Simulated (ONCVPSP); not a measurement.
# Fluorine: generating and testing an ONCV potential

Aim: build the potential from the settings below, then test how well it stands in for the atom: other configurations, scattering, ghost states and the plane-wave cutoff that it needs.

The numbers are computed with ONCVPSP 4.0.1.1 (patched build) (LDA (Perdew-Wang 92), scalar-relativistic, spin-unpolarised reference atom).

### 1 Settings

Typed settings, in words:

```
element                 : fluorine (F, Z = 9)
type                    : optimised norm-conserving Vanderbilt (ONCV)
frozen core             : [He]
valence charge          : 7
reference configuration : 2s2 2p5
partial waves           : 2s: rc 0.55 bohr, ncon 4, nbas 8, qcut 13.6 1/bohr, 2 projectors, debl 2.1 Ha; 2p: rc 0.95 bohr, ncon 5, nbas 8, qcut 12.1 1/bohr, 1 projector; d scattering state at 0.21 Ha: rc 0.85 bohr, ncon 4, nbas 7, qcut 9.6 1/bohr, 2 projectors, debl 1.9 Ha
local potential         : polynomial inside 0.45 bohr (lpopt 2, dvloc0 1 Ha)
core correction         : Teter function, fcfact 3, rcfact 1.4
```

An earlier all-electron run gives the scale for the radii.

All-electron outer shells of the reference configuration (LDA (PZ), scalar-relativistic, ld1.x):

| shell | level (eV) | outermost node (bohr) | outermost maximum (bohr) |
| --- | --- | --- | --- |
| 1s | -658.96 | – | 0.12 |
| 2s | -29.65 | 0.24 | 0.77 |
| 2p | -11.29 | – | 0.71 |

### 2 Generation

The input, F.dat:

```
# ATOM AND REFERENCE CONFIGURATION
# atsym  z   nc   nv     iexc    psfile
  F 9.00    1    2  -001012      upf
#
#   n    l    f
    1    0    2.00
    2    0    2.00
    2    1    5.00
#
# PSEUDOPOTENTIAL AND OPTIMIZATION
# lmax
    2
#
#   l,   rc,      ep,       ncon, nbas, qcut
    0    0.55    0.00    4    8   13.60
    1    0.95    0.00    5    8   12.10
    2    0.85    0.21    4    7    9.60
#
# LOCAL POTENTIAL
# lloc, lpopt,  rc(5),   dvloc0
    4    2    0.45    1.00
#
# VANDERBILT-KLEINMAN-BYLANDER PROJECTORs
# l, nproj, debl
    0    2    2.10
    1    1    2.60
    2    2    1.90
#
# MODEL CORE CHARGE
# icmod, fcfact, rcfact
    3    3.00    1.40
#
# LOG DERIVATIVE ANALYSIS
# epsh1, epsh2, depsh
   -3.00    5.00    0.02
#
# OUTPUT GRID
# rlmax, drl
    6.00    0.01
#
# TEST CONFIGURATIONS
# ncnf
    4
# nvcnf
#   n    l    f
    2
    2    0    2.00
    2    1    4.00
#
    2
    2    0    2.00
    2    1    3.00
#
    2
    2    0    2.00
    2    1    2.00
#
    2
    2    0    1.00
    2    1    6.00
#
```

Started as:

```sh
oncvpsp.x < F.dat > F.out
```

What the program wrote to F.out (without the consistency checks and plot data):

```text
ONCVPSP  (Optimized Norm-Conservinng Vanderbilt PSeudopotential)
scalar-relativistic version 4.0.1.1, modified

#   n    l    f        energy (Ha)
    1    0    2.00    -2.4215805E+01
    2    0    2.00    -1.0895829E+00
    2    1    5.00    -4.1509348E-01

Reference configufation results
  iterations    19
  all-electron total energy (Ha)   -9.91888721D+01

Begin loop to  construct optimized pseudo wave functions
and semi-local pseudopoentials for all angular momenta

   Wellstate for l =  0  n =  3
     eigenvalue =   1.0104
     asymptotic potential =   1.5104
     half-point radius =  2.3550

Calculating optimized projector #   1

 for l=   0

    Fraction of norm inside rc  0.129060
    Optimizing pswf for qcut=  13.60 a_B^-1,  ecut=  92.47 Ha
    Residual kinetic energy error=  1.05D-03 Ha

    Energy error per electron        Cutoff
         Ha          eV             Ha
         0.01000     0.27211       36.92
         0.00100     0.02721       95.50
         0.00010     0.00272      537.90
         0.00001     0.00027      687.00

Calculating optimized projector #   2

 for l=   0

    Fraction of norm inside rc  0.033801
    Optimizing pswf for qcut=  13.60 a_B^-1,  ecut=  92.47 Ha
    Residual kinetic energy error=  4.79D-04 Ha

    Energy error per electron        Cutoff
         Ha          eV             Ha
         0.01000     0.27211       36.25
         0.00100     0.02721       66.95
         0.00010     0.00272      620.04
         0.00001     0.00027      799.75

Calculating optimized projector #   1

 for l=   1

    Fraction of norm inside rc  0.491753
    Optimizing pswf for qcut=  12.08 a_B^-1,  ecut=  72.94 Ha
    Residual kinetic energy error=  3.28D-04 Ha

    Energy error per electron        Cutoff
         Ha          eV             Ha
         0.01000     0.27211       50.26
         0.00100     0.02721       65.44
         0.00010     0.00272      122.13
         0.00001     0.00027      209.24

   Wellstate for l =  2  n =  3
     eigenvalue =   0.2100
     asymptotic potential =   0.7100
     half-point radius = 11.3661

   Wellstate for l =  2  n =  4
     eigenvalue =   2.1100
     asymptotic potential =   2.6100
     half-point radius =  3.3427

Calculating optimized projector #   1

 for l=   2

    Fraction of norm inside rc  0.000086
    Optimizing pswf for qcut=   9.62 a_B^-1,  ecut=  46.29 Ha
    Residual kinetic energy error=  2.81D-07 Ha

    Energy error per electron        Cutoff
         Ha          eV             Ha
         0.01000     0.27211        0.55
         0.00100     0.02721        1.64
         0.00010     0.00272        6.84
         0.00001     0.00027       19.18

Calculating optimized projector #   2

 for l=   2

    Fraction of norm inside rc  0.020041
    Optimizing pswf for qcut=   9.62 a_B^-1,  ecut=  46.29 Ha
    Residual kinetic energy error=  1.04D-04 Ha

    Energy error per electron        Cutoff
         Ha          eV             Ha
         0.01000     0.27211       13.43
         0.00100     0.02721       29.15
         0.00010     0.00272       46.46
         0.00001     0.00027       86.51

Construct Vanderbilt / Kleinmman-Bylander projectors

B matrix Hermiticity error, ll=   0
   1   2    1.1557E-04

  Orthonormal projector coefficients -9.3433E+01  1.1782E+01

B matrix Hermiticity error, ll=   2
   1   2    5.4208E-07

  Orthonormal projector coefficients -6.2893E+01 -3.0079E+00

Model core correction analysis
  based on d2Exc/dn_idn_j

d2excae - all-electron derivatives

   -5.259464D-02   -4.621382D-02
   -4.621484D-02   -4.506321D-02

d2excps - pseudofunction derivatives with no core correction

   -5.348879D-02   -4.927139D-02
   -4.927208D-02   -4.821457D-02

rms 2nd derivative error    2.712292E-03

rmatch, rhocmatch    0.3199   21.4145

Teter function model core charge with specified parameters

d2excps - pseudofunction derivatives with core correction

   -5.267112D-02   -4.809424D-02
   -4.809511D-02   -4.644444D-02

rms 2nd derivative error    1.498757E-03

Pseudoatom total energy  -24.089103

Diagnostic tests using Vanderbilt-Kleinman-Bylander pseudopotentials
  1 or more projectors used as specified by nproj input data

   l    rcore       rmatch      e in        delta e   norm test  slope test

   0   0.5513508   0.5680910  -1.0895829   0.0000101   1.0000795   1.0000524
   0   0.5513508   0.5680910   1.0104171   0.0001836   1.0003616   1.0003616

   1   0.9502639   0.9791160  -0.4150935  -0.0000104   0.9999984   1.0000239

   2   0.8532584   0.8791652   0.2100000   0.0000302   1.0000874   1.0000874
   2   0.8532584   0.8791652   2.1100000   0.0000701   1.0001228   1.0001228

 Testing for bound ghosts
   n   l    E NL Schr. Eq   E Basis Diag.   E Cutoff

       0                      -17.924994    853.78  WARNING - GHOST(-)
   1   0       -1.089573       -0.661644    853.78

   2   1       -0.415104       -0.377978    245.12

 Testing for highly-localized positive-energy ghosts
       l    <radius>/rc     E Basis Diag.   E Cutoff

       2        0.985978      136.721547    349.21  WARNING - GHOST(+)

Test configuration 0

   n   l     f        eae           eps        diff
   1   0  2.0000  -24.21580463
   2   0  2.0000   -1.08958287   -1.08957274    1.01D-05
   2   1  5.0000   -0.41509348   -0.41510385   -1.04D-05

    Total energies and differences
      AE_ref= -9.91888721D+01  AE_tst= -9.91888721D+01  dif=  0.00D+00
      PS_ref= -2.40891031D+01  PS_tst= -2.40891031D+01  dif= -1.07D-14
      PSP excitation error=  1.07D-14

Test configuration 1

   n   l     f        eae           eps        diff
   1   0  2.0000  -24.97733168
   2   0  2.0000   -1.73003278   -1.73028211   -2.49D-04
   2   1  4.0000   -1.04586209   -1.04572355    1.39D-04

    Total energies and differences
      AE_ref= -9.91888721D+01  AE_tst= -9.84701333D+01  dif=  7.19D-01
      PS_ref= -2.40891031D+01  PS_tst= -2.33703456D+01  dif=  7.19D-01
      PSP excitation error= -1.87D-05

Test configuration 2

   n   l     f        eae           eps        diff
   1   0  2.0000  -25.93603064
   2   0  2.0000   -2.48476370   -2.48486981   -1.06D-04
   2   1  3.0000   -1.80514109   -1.80390786    1.23D-03

    Total energies and differences
      AE_ref= -9.91888721D+01  AE_tst= -9.70546157D+01  dif=  2.13D+00
      PS_ref= -2.40891031D+01  PS_tst= -2.19553176D+01  dif=  2.13D+00
      PSP excitation error=  4.71D-04

Test configuration 3

   n   l     f        eae           eps        diff
   1   0  2.0000  -27.07676834
   2   0  2.0000   -3.33555757   -3.33406468    1.49D-03
   2   1  2.0000   -2.67718527   -2.67237645    4.81D-03

    Total energies and differences
      AE_ref= -9.91888721D+01  AE_tst= -9.48224572D+01  dif=  4.37D+00
      PS_ref= -2.40891031D+01  PS_tst= -1.97257988D+01  dif=  4.36D+00
      PSP excitation error=  3.11D-03

Test configuration 4

   n   l     f        eae           eps        diff
   1   0  2.0000  -24.23519397
   2   0  1.0000   -1.10735892   -1.10643396    9.25D-04
   2   1  6.0000   -0.43007499   -0.43024771   -1.73D-04

    Total energies and differences
      AE_ref= -9.91888721D+01  AE_tst= -9.85129859D+01  dif=  6.76D-01
      PS_ref= -2.40891031D+01  PS_tst= -2.34137717D+01  dif=  6.75D-01
      PSP excitation error=  5.55D-04
```

Wall time 4.3 s (1 thread of Neoverse-N1, shared host).

Partial waves on a coarse radial grid (AE all-electron, PS pseudo):

```csv
r (bohr),2p AE,2p PS
0.047,0.0387,0.0192
0.095,0.1283,0.0755
0.142,0.2369,0.1606
0.190,0.3520,0.2689
0.237,0.4594,0.3860
0.285,0.5585,0.5067
0.332,0.6428,0.6173
0.380,0.7153,0.7153
0.427,0.7731,0.7921
0.475,0.8195,0.8490
0.522,0.8538,0.8848
0.570,0.8786,0.9046
0.617,0.8942,0.9123
0.665,0.9024,0.9127
0.712,0.9041,0.9089
0.760,0.9005,0.9021
0.807,0.8925,0.8929
0.855,0.8807,0.8808
0.902,0.8662,0.8662
0.950,0.8491,0.8491
0.997,0.8305,0.8305
1.045,0.8101,0.8101
1.092,0.7892,0.7892
1.140,0.7670,0.7670
1.187,0.7449,0.7449
1.235,0.7220,0.7220
```

Densities times 4π (e/bohr³); a dash where the program caps the true core:

```
r (bohr)  pseudo valence  true core  model core
   0.047           2.895          –       62.02
   0.142           8.955          –        46.6
   0.237           16.51      85.97       25.83
   0.332           21.47       17.6       10.15
   0.427           22.07      3.686       2.595
   0.522           19.59      0.791       0.355
   0.617            15.8     0.1725      0.0122
   0.712            12.2     0.0382   0.0009389
   0.807           9.302   0.008569   0.0006228
   0.902           7.014   0.001935   2.246e-06
   0.997           5.242  0.0004417   5.792e-05
   1.092           3.901  0.0001025   3.296e-06
   1.187           2.898  2.393e-05   5.632e-06
```

### 3 The configuration tests of the same run

Excitation and ionisation energies from 2s2 2p5, with the error of the potential.

| valence configuration | charge | ΔE all-electron (eV) | error AE − PS (meV) |
| --- | --- | --- | --- |
| 2s2 2p4 | +1 | 19.558 | -0.5 |
| 2s2 2p3 | +2 | 58.076 | +13 |
| 2s2 2p2 | +3 | 118.816 | +85 |
| 2s1 2p6 | 0 | 18.392 | +15 |

### 4 Scattering by logarithmic derivatives

Taken from the files of the generation run. The phase is arctan(r·R′/R) of the radial function R, unwrapped, with energies in Ha. A pole is an energy at which the radial function vanishes at the test radius. The pseudo phase is shifted by a multiple of π to meet the all-electron one at the reference energy. Levels narrower than the energy grid can be missing from the poles. The last column is the largest difference on the grid between −0.5 and +0.5 Ha.

```tsv
channel	radius (bohr)	reference (Ha)	poles AE	poles PS	window around the reference with phases within 0.05 rad (Ha)	largest difference near zero (rad)
s	0.56	-1.09	none	none	the whole range	0.000
p	0.96	-0.42	2.50	2.54	the whole range	0.000
d	0.86	0.21	none	none	the whole range	0.000
```

Phases (rad) along the scan:

```
E (Ha)    p AE    p PS    s AE    s PS
 -2.98   0.589   0.591   0.165   0.166
 -2.54   0.397   0.399   0.091   0.091
 -2.10   0.139   0.141   0.014   0.014
 -1.66  -0.177  -0.175  -0.065  -0.065
 -1.22  -0.503  -0.502  -0.145  -0.145
 -0.78  -0.782  -0.782  -0.224  -0.224
 -0.34  -0.996  -0.996  -0.303  -0.303
  0.10  -1.154  -1.154  -0.379  -0.379
  0.54  -1.272  -1.271  -0.453  -0.453
  0.98  -1.362  -1.361  -0.523  -0.523
  1.42  -1.435  -1.433  -0.590  -0.590
  1.86  -1.496  -1.493  -0.653  -0.652
  2.30  -1.548  -1.545  -0.711  -0.711
  2.74  -1.595  -1.591  -0.766  -0.766
  3.18  -1.640  -1.633  -0.817  -0.817
  3.62  -1.682  -1.674  -0.864  -0.864
  4.06  -1.725  -1.715  -0.908  -0.908
  4.50  -1.770  -1.756  -0.948  -0.948
  4.94  -1.819  -1.800  -0.986  -0.986
```

### 5 Plane-wave cutoff and ghosts

From the same output: the cutoffs (Ha) at which the residual kinetic energy of the hardest occupied pseudo-wave falls to 1 and 0.1 mHa per electron are 96 Ha and 538 Ha.

The program's own ghost test: GHOST(-) flagged for s at -487.8 eV; GHOST(+) flagged for d at 3720.4 eV.

Cutoff (Ha) at which the first wave of each channel reaches a given error (Ha per electron):

| error | s | p | d |
| --- | --- | --- | --- |
| 1.0e-02 | 36.9 | 50.3 | 0.6 |
| 3.2e-03 | 46.6 | 58.4 | 0.9 |
| 1.0e-03 | 95.5 | 65.4 | 1.6 |
| 3.2e-04 | 417.8 | 74.1 | 3.4 |
| 1.0e-04 | 537.9 | 122.1 | 6.8 |
| 3.2e-05 | 589.3 | 189.3 | 12.1 |
| 1.0e-05 | 687.0 | 209.2 | 19.2 |

### 6 What came out

```
                                                quantity                 value
  cutoffs for 1 and 0.1 mHa per electron, occupied waves      96 Ha and 538 Ha
                                            bound ghosts       s at -487.76 eV
                                          GHOST(+) flags          d at 3720 eV
                            largest test error (AE − PS)  +85 meV, for 2s2 2p2
largest phase difference near zero energy, channels read             0.000 rad
 rms error of d²Exc/dn², without and with the model core     2.71 and 1.50 mHa
```

What this shows: A bound ghost (s) makes it unfit for use: electrons can fall into a state that the atom doesn't have. By total energies transferability is fair: the largest error is 85 meV on 118.8 eV, for 2s2 2p2. That test lies far up in energy; among those under 40 eV, nearer to bonding, the largest error is 15 meV. The potential is very hard: the looser tolerance needs 96 Ha. The tighter tolerance needs 538 Ha, and converged work needs a cutoff nearer that. At the looser tolerance the 2s wave is the slowest; 2p needs 65 Ha. Near zero energy the phases of the channels with partial waves agree within 0.001 rad. The program also flags highly localised states, GHOST(+) (d). These are tests on the free atom; a crystal test is still owed.
